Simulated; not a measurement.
# Al4Te: what a guessed cell relaxes into, part 3 of 3

Where does this trial cell of Al4Te go when cell and atoms are let free?

DFT PBE, scalar-relativistic, plane waves, PAW.

## (4) Relaxation on the finer mesh

The end of the coarse run is made exact in the group found at a tolerance of 0.06 Å and reduced to its primitive cell.

The input, input.yaml:

```yaml
crystal:
  lattice:
    - [5.0157046819, 0.0, 0.0]
    - [0.0, 5.0157046819, 0.0]
    - [0.0, 0.0, 5.0157046819]
  atoms:
    - { symbol: Al, position: [0.3138798544, 0.3138798544, 0.3138798544] }
    - { symbol: Al, position: [0.6861201456, 0.6861201456, 0.3138798544] }
    - { symbol: Al, position: [0.3138798544, 0.6861201456, 0.6861201456] }
    - { symbol: Al, position: [0.6861201456, 0.3138798544, 0.6861201456] }
    - { symbol: Te, position: [0.0, 0.0, 0.0] }
basis:
  ecutwfc: 420
kpoints:
  mp_grid: { grid: [8, 8, 8] }
hamiltonian:
  xc: pbe
scf:
  occupations: { method: gaussian, width: 0.1 }
output:
  forces: true
  stress: true
  eigenvalues: true
relax:
  adjacent_minimum: "off"
  f_tol: 0.01
  max_steps: 80
  cell: { stress_tol: 0.05 }
```

On the command line:

```
> dft run input.yaml --threads 1 --pin off --max-ram 2560MiB --backend cpu --events-out ev --progress --plain --runs-dir out
```

What it wrote:

```text
Warning: RAYON_NUM_THREADS=1 ignored (pool sized by the plan → 1); use --threads N
Engine: dft, aarch64-unknown-linux-gnu
Pseudopotentials: kind: paw
Pseudopotential: Al, paw, valence charge 3, recommended cutoff 420 eV (normal), Al.paw
Pseudopotential: Te, paw, valence charge 16, recommended cutoff 420 eV (normal), Te.paw
Functional definition: PBE
  parameter kappa = 0.804
  parameter beta = 0.06672455060314922
  exchange = pbe_x(kappa = kappa, mu = beta*pi^2/3)
  correlation = pbe_c(beta = beta)
Crystal: 5 atoms, lattice volume = 126.182 Å³
Basis set: ecut = 420 eV, 2517 PW (Γ), exchange–correlation on 72×72×72 points (8 copies of the dense FFT grid, shifted against one another)
Bands: 19, of which v1, the nominal top of the filled ones, is band 14 counted from 1 (13 counted from 0)
Symmetry: 24 space group operations
Space group: P-43m (ITA 215), of the structure as read, at distance tolerance 5.0e-5 Å
k-points: 35 of 512 (time reversal used)
Non-local potential: Al, projectors of the file, l = 0: 2, l = 1: 2, l = 2: 1
Non-local potential: Te, projectors of the file, l = 0: 2, l = 1: 2, l = 2: 2, l = 3: 2
PAW form: soft (Blöchl's): semilocal exchange-correlation on the pseudo side does not see the compensation charge
PAW one-centre angular grid: Al, 110 points (default); XC on 64 Gauss nodes
PAW one-centre angular grid: Te, 590 points (default); XC on 64 Gauss nodes
Initial density: superposition of atomic densities (neutral atoms: chi_scale 0, normalization atom), corrected by the library's trained network
Initial wavefunctions: pseudopotential atomic-orbital guess
Functional: x = pbe(κ = 0.804, μ = 0.2195149727645171), c = pbe(β = 0.06672455060314922)
SCF iter   1: F=—  HF=-9127.879122 eV  |F-HF|=—  |Δ(HF+E_count)|=         —  Δρ=3.01e-3  dr2=4.86e-2  ethr=1.77e-3  ⟨swp⟩=8.1  Hψ=4211  notcnv=0
preconditioner: auto → Kerker (q_TF=auto, 2.123 Å⁻¹)  [metal: Δε(μ)=0.025 eV  Ē_g=6.501 eV  σ=0.100 eV  W_gap=0.14  n_scr=18 (ndim 8)  ℏωp=14.0 eV  f_vac=0.000  D(μ)=4.41/eV (n_scr^D=32)]
SCF iter   2: F=—  HF=-9127.870574 eV  |F-HF|=—  |Δ(HF+E_count)|=   8.55e-3  Δρ=1.78e-3  dr2=1.72e-2  ethr=1.74e-4  ⟨swp⟩=1.3  Hψ=971  notcnv=0  defer=1
SCF iter   3: F=—  HF=-9127.866288 eV  |F-HF|=—  |Δ(HF+E_count)|=   4.29e-3  Δρ=3.36e-4  dr2=2.11e-4  ethr=6.13e-5  ⟨swp⟩=2.0  Hψ=808  notcnv=0  defer=1
SCF iter   4: F=—  HF=-9127.866268 eV  |F-HF|=—  |Δ(HF+E_count)|=   2.05e-5  Δρ=1.28e-4  dr2=3.51e-5  ethr=7.55e-7  ⟨swp⟩=2.0  Hψ=1123  notcnv=0  defer=1
SCF iter   5: F=—  HF=-9127.866259 eV  |F-HF|=—  |Δ(HF+E_count)|=   9.22e-6  Δρ=3.86e-5  dr2=2.87e-6  ethr=1.25e-7  ⟨swp⟩=2.0  Hψ=1140  notcnv=0  defer=1
SCF iter   6: F=—  HF=-9127.866259 eV  |F-HF|=—  |Δ(HF+E_count)|=   4.78e-7  Δρ=1.07e-5  dr2=2.06e-7  ethr=1.03e-8  ⟨swp⟩=2.2  Hψ=981  notcnv=0  defer=1
SCF iter   7: F=-9127.866259 eV  HF=-9127.866259 eV  |F-HF|=5.03e-9  |Δ(HF+E_count)|=   9.01e-8  Δρ=2.15e-6  dr2=8.57e-9  ethr=3.57e-10  ⟨swp⟩=8.2  Hψ=3327  notcnv=0
SCF 1 converged in 7 iterations: F = -9127.866259 eV  dr2 = 8.57e-9
relax step   1: F+E_penalty+E_count = -9127.86625930 eV  Δ(F+E_penalty+E_count) = +0.000e0 eV  max|allowed force component| = 4.747e-2 eV/Å  Δτ_max = 0.0000 Å  P = -0.217 GPa  Ω = 126.182 Å³  (7 SCF iters, dr2 threshold 1.00e-7 eV, accepted)
Crystal: 5 atoms, lattice volume = 124.583 Å³
Basis set: ecut = 420 eV, 2469 PW (Γ), exchange–correlation on 72×72×72 points (8 copies of the dense FFT grid, shifted against one another)
Initial density: handed on by an earlier stage of this run
Initial wavefunctions: those handed on with the density
iter 1 solved again at ethr=1.52e-6 eV; its pass at ethr=3.10e-3 eV (dr2=4.26e-4 eV) is discarded
SCF iter   1: F=—  HF=-9127.867277 eV  |F-HF|=—  |Δ(HF+E_count)|=         —  Δρ=4.56e-4  dr2=5.04e-4  ethr=1.52e-6  ⟨swp⟩=2.5  Hψ=4309  notcnv=0
preconditioner: auto → Kerker (q_TF=auto, 2.127 Å⁻¹)  [metal: Δε(μ)=0.031 eV  Ē_g=6.538 eV  σ=0.100 eV  W_gap=0.17  n_scr=18 (ndim 8)  ℏωp=14.1 eV  f_vac=0.000  D(μ)=4.27/eV (n_scr^D=26)]
SCF iter   2: F=—  HF=-9127.867205 eV  |F-HF|=—  |Δ(HF+E_count)|=   7.19e-5  Δρ=2.74e-4  dr2=1.70e-4  ethr=1.52e-6  ⟨swp⟩=1.3  Hψ=737  notcnv=0
SCF iter   3: F=—  HF=-9127.867177 eV  |F-HF|=—  |Δ(HF+E_count)|=   2.75e-5  Δρ=5.44e-5  dr2=6.37e-6  ethr=6.07e-7  ⟨swp⟩=2.3  Hψ=931  notcnv=0
SCF iter   4: F=—  HF=-9127.867201 eV  |F-HF|=—  |Δ(HF+E_count)|=   2.40e-5  Δρ=1.58e-5  dr2=4.58e-7  ethr=2.27e-8  ⟨swp⟩=2.5  Hψ=1086  notcnv=0
SCF iter   5: F=-9127.867201 eV  HF=-9127.867201 eV  |F-HF|=5.03e-9  |Δ(HF+E_count)|=   4.25e-9  Δρ=3.72e-6  dr2=2.18e-8  ethr=5.03e-10  ⟨swp⟩=6.9  Hψ=3331  notcnv=0
SCF 2 converged in 5 iterations: F = -9127.867201 eV  dr2 = 2.18e-8
relax step   2: F+E_penalty+E_count = -9127.86720141 eV  Δ(F+E_penalty+E_count) = -9.421e-4 eV  max|allowed force component| = 3.461e-2 eV/Å  Δτ_max = 0.0102 Å  P = +0.190 GPa  Ω = 124.583 Å³  energy of the carried Pulay correction = +3.277e-4 eV  (5 SCF iters, dr2 threshold 1.41e-7 eV, accepted)
Crystal: 5 atoms, lattice volume = 125.305 Å³
iter 1 solved again at ethr=3.19e-7 eV; its pass at ethr=3.10e-3 eV (dr2=8.93e-5 eV) is discarded
SCF iter   1: F=—  HF=-9127.868002 eV  |F-HF|=—  |Δ(HF+E_count)|=         —  Δρ=2.07e-4  dr2=1.09e-4  ethr=3.19e-7  ⟨swp⟩=2.9  Hψ=4265  notcnv=0
preconditioner: auto → Kerker (q_TF=auto, 2.125 Å⁻¹)  [metal: Δε(μ)=0.024 eV  Ē_g=6.520 eV  σ=0.100 eV  W_gap=0.14  n_scr=18 (ndim 8)  ℏωp=14.1 eV  f_vac=0.000  D(μ)=4.29/eV (n_scr^D=26)]
SCF iter   2: F=—  HF=-9127.867986 eV  |F-HF|=—  |Δ(HF+E_count)|=   1.62e-5  Δρ=1.23e-4  dr2=3.58e-5  ethr=3.19e-7  ⟨swp⟩=1.5  Hψ=825  notcnv=0
SCF iter   3: F=—  HF=-9127.867998 eV  |F-HF|=—  |Δ(HF+E_count)|=   1.22e-5  Δρ=2.50e-5  dr2=1.28e-6  ethr=1.28e-7  ⟨swp⟩=2.2  Hψ=878  notcnv=0
SCF iter   4: F=-9127.867998 eV  HF=-9127.867998 eV  |F-HF|=1.01e-8  |Δ(HF+E_count)|=   8.19e-9  Δρ=7.21e-6  dr2=8.89e-8  ethr=3.24e-10  ⟨swp⟩=4.9  Hψ=3423  notcnv=0
SCF 3 converged in 4 iterations: F = -9127.867998 eV  dr2 = 8.89e-8
relax step   3: F+E_penalty+E_count = -9127.86799838 eV  Δ(F+E_penalty+E_count) = -7.970e-4 eV  max|allowed force component| = 4.007e-4 eV/Å  Δτ_max = 0.0044 Å  P = +0.001 GPa  Ω = 125.305 Å³  energy of the carried Pulay correction = +1.792e-4 eV  (4 SCF iters, dr2 threshold 9.07e-8 eV, accepted)
Initial wavefunctions: pseudopotential atomic-orbital guess (no wavefunctions were taken with the density)
iter 1 solved again at ethr=1.04e-7 eV; its pass at ethr=3.10e-3 eV (dr2=2.92e-5 eV) is discarded
SCF iter   1: F=—  HF=-9127.867822 eV  |F-HF|=—  |Δ(HF+E_count)|=         —  Δρ=8.18e-6  dr2=9.12e-8  ethr=1.04e-7  ⟨swp⟩=4.1  Hψ=6196  notcnv=0
preconditioner: auto → Kerker (q_TF=auto, 2.125 Å⁻¹)  [metal: Δε(μ)=0.024 eV  Ē_g=6.519 eV  σ=0.100 eV  W_gap=0.13  n_scr=18 (ndim 8)  ℏωp=14.1 eV  f_vac=0.000  D(μ)=4.29/eV (n_scr^D=26)]
SCF iter   2: F=—  HF=-9127.867839 eV  |F-HF|=—  |Δ(HF+E_count)|=   1.72e-5  Δρ=5.41e-6  dr2=4.08e-8  ethr=3.26e-10  ⟨swp⟩=2.8  Hψ=1275  notcnv=0
SCF iter   3: F=—  HF=-9127.867839 eV  |F-HF|=—  |Δ(HF+E_count)|=   1.23e-8  Δρ=1.21e-6  dr2=4.44e-9  ethr=1.46e-10  ⟨swp⟩=2.3  Hψ=993  notcnv=0
SCF iter   4: F=—  HF=-9127.867839 eV  |F-HF|=—  |Δ(HF+E_count)|=  5.82e-11  Δρ=6.86e-7  dr2=1.13e-9  ethr=1.59e-11  ⟨swp⟩=1.1  Hψ=689  notcnv=0
SCF iter   5: F=-9127.867839 eV  HF=-9127.867839 eV  |F-HF|=0.00e0  |Δ(HF+E_count)|=  8.91e-11  Δρ=9.30e-8  dr2=1.68e-11  ethr=1.00e-12  ⟨swp⟩=5.2  Hψ=3317  notcnv=0
SCF 4 converged in 5 iterations: F = -9127.867839 eV  dr2 = 1.68e-11
relax step   4: F+E_penalty+E_count = -9127.86783877 eV  Δ(F+E_penalty+E_count) = +1.596e-4 eV  max|allowed force component| = 3.865e-4 eV/Å  Δτ_max = 0.0000 Å  P = -0.001 GPa  Ω = 125.305 Å³  stress off target by 7.39e-4 GPa  SCF on the basis re-selected at this cell (its energy is not comparable with the rows above)  (5 SCF iters)
basis re-selected at this cell: Δ(F+E_penalty+E_count) = +1.596e-4 eV, ΔP = -0.001 GPa vs the last step (what re-selecting the basis moved, of the pressure what is left beyond the Pulay correction that the steps carried, after the strain that the cell walked since its last selection, with what the two solves' SCF thresholds leave and, on support functions, any second-order correction that the steps lacked; it is no measure of the basis error at this ecutwfc). This SCF's stress stands 7.39e-4 GPa from its target on what of the cell is left free (relax.cell.stress_tol is 5.00e-2 GPa) and its largest allowed force component is 3.87e-4 eV/Å (relax.f_tol is 1.00e-2 eV/Å): within both
SCF converged after 5 iterations
Free energy (F): -9127.867839 eV
Harris-Foulkes:  -9127.867839 eV  (|F-HF|=0.00e0)
Internal energy: -9127.846388 eV  (E = F + TS)
E sigma→0 (E₀):  -9127.857113 eV
Entropy (-TS):   -0.021451 eV (-4.290 meV/atom)
Fermi energy:    6.341964 eV
--- Per-component energies (eV) ---
  E_band       = -290.462658
  E_kinetic    = 262.322959
  E_local      = -1849.142731  (includes V_loc(G=0)·N_el)
  E_nonlocal   = -266.898247
  E_hartree    = 1085.413646
  E_xc         = -278.018978
  E_vxc        = -212.984324  (∫ρ·V_xc dr)
  E_paw        = -6531.515877  (= ΣΔE_a)
  E_vpaw       = -394.587348  (= ΣTr[D̂ρ^β])
  E_aug_tail   = -0.000200  (compensation charges beyond the density's cutoff)
  E_ewald      = -1550.006959
  E_smearing   = -0.021451  (= −TS)
  E_closure    = 0.000000  (closes the sum)
  Σ components = -9127.867839   (vs F -9127.867839, Δ=0.00e0)
--- Forces (eV/Å), atoms counted from 1 ---
  atom   1  Al    -0.00038654    -0.00038654    -0.00038654
  atom   2  Al     0.00038654     0.00038654    -0.00038654
  atom   3  Al    -0.00038654     0.00038654     0.00038654
  atom   4  Al     0.00038654    -0.00038654     0.00038654
  atom   5  Te    -0.00000000    -0.00000000    -0.00000000
  max |Σ_I F_I| component: 1.50e-17 eV/Å
--- Stress (GPa, compression-positive) ---
       -0.000739       0.000000      -0.000000
        0.000000      -0.000739      -0.000000
       -0.000000      -0.000000      -0.000739
  P = ⅓ Tr σ = -0.0007 GPa (-0.007 kbar)
--- Band table (eV; the first three rows and the last of 35) ---
  k-point 0: bands = ["-31.5813", "-31.5813", "-31.5813", "-31.5728", "-31.5728", "-6.4807", "-1.5731", "1.3200", "1.3200", "1.3200", "4.2869", "4.2869", "5.5281", "5.5281", "5.5281", "5.7146", "9.0925", "9.0925", "9.0925"]
  k-point 1: bands = ["-31.5813", "-31.5813", "-31.5813", "-31.5728", "-31.5728", "-6.4529", "-1.6465", "1.2381", "1.3710", "1.3710", "4.2310", "4.3649", "5.0281", "5.3812", "5.3812", "6.7166", "8.6232", "8.6232", "8.6985"]
  k-point 2: bands = ["-31.5813", "-31.5813", "-31.5813", "-31.5728", "-31.5727", "-6.3828", "-1.8417", "1.2025", "1.5069", "1.5069", "3.3804", "4.5915", "5.0080", "5.0080", "5.8742", "7.6513", "7.7894", "8.3987", "8.3987"]
  k-point 34: bands = ["-31.5814", "-31.5814", "-31.5814", "-31.5726", "-31.5726", "-6.0185", "-0.6677", "0.5801", "0.5801", "0.5801", "2.0930", "2.0930", "2.0930", "9.0101", "9.0101", "9.0101", "9.5740", "10.8027", "10.8027"]
--- Relaxed structure (3 steps of the walk, 3 accepted, 1 SCFs on fresh bases) ---
  F+E_penalty+E_count = -9127.86783877 eV   max|allowed force component| = 3.865e-4 eV/Å   (the final SCF, on the basis selected at the relaxed cell)
  cell:  # Å, volume = 125.3050 Å³
    - [5.004062732055031, 3.209883240645393e-34, 1.1234591342258874e-34]
    - [-6.419766481290785e-35, 5.004062732055031, -5.4568015090971685e-34]
    - [-1.4444474582904267e-34, -6.0987781572262474e-34, 5.004062732055031]
  atoms:
    - { symbol: Al, position: [0.31321032965286544, 0.31321032965286544, 0.31321032965286544] }
    - { symbol: Al, position: [0.6867896703471346, 0.6867896703471346, 0.31321032965286544] }
    - { symbol: Al, position: [0.31321032965286544, 0.6867896703471346, 0.6867896703471346] }
    - { symbol: Al, position: [0.6867896703471346, 0.31321032965286544, 0.6867896703471346] }
    - { symbol: Te, position: [-1.5563626921787884e-19, -2.879849492540808e-35, 1.729291880198653e-20] }
```

Wall time 39 s (1 thread of Arm Neoverse V1, shared host); peak memory 0.37 GiB.

The steps of the relaxation:

```csv
step,energy from step 1 (eV/cell),largest force component (eV/Å),pressure (GPa),volume (Å³)
1,0.0000,0.0475,-0.22,126.18
2,-0.0009,0.0346,0.19,124.58
3,-0.0017,0.0004,0.00,125.30
4,-0.0016,0.0004,0.00,125.30
```

Step 1 is the start. Step 4 repeats the geometry before it on a plane-wave basis chosen anew for that cell, so its energy need not be comparable with the rows above.

|  | before | after | change |
| --- | --- | --- | --- |
| a (Å) | 5.016 | 5.004 | -0.2 % |
| b (Å) | 5.016 | 5.004 | -0.2 % |
| c (Å) | 5.016 | 5.004 | -0.2 % |
| volume (Å³/atom) | 25.24 | 25.06 | -0.7 % |
| shortest distance (Å) | 2.640 | 2.644 | +0.1 % |
| space group (0.01 Å) | P-43m | P-43m | same |

Forces and stress were held to the start's 24 operations: a distortion of lower symmetry was not tested.

## (5) Summary of results

What follows sums up all 3 parts. Changes of volume or cell count from the first structure of part 1.

| quantity | value |
| --- | --- |
| symmetry at the end (tolerance 0.05 Å) | space group P-43m (No. 215) |
| conventional cell | a = 5.004 Å, b = 5.004 Å, c = 5.004 Å, α = 90.00°, β = 90.00°, γ = 90.00° |
| volume | 25.06 Å³/atom |
| energy over the elements | +0.42 eV/atom |
| gap on the mesh | none (metal) |

In words: The space group P-43m (No. 215) is kept, and the volume per atom grows by 18.3 % from the first guess. With a positive formation energy it can't be a ground state. No finished test with a distortion of lower symmetry is shown, so the end may be a saddle point. Spin-orbit coupling is left out for Te.
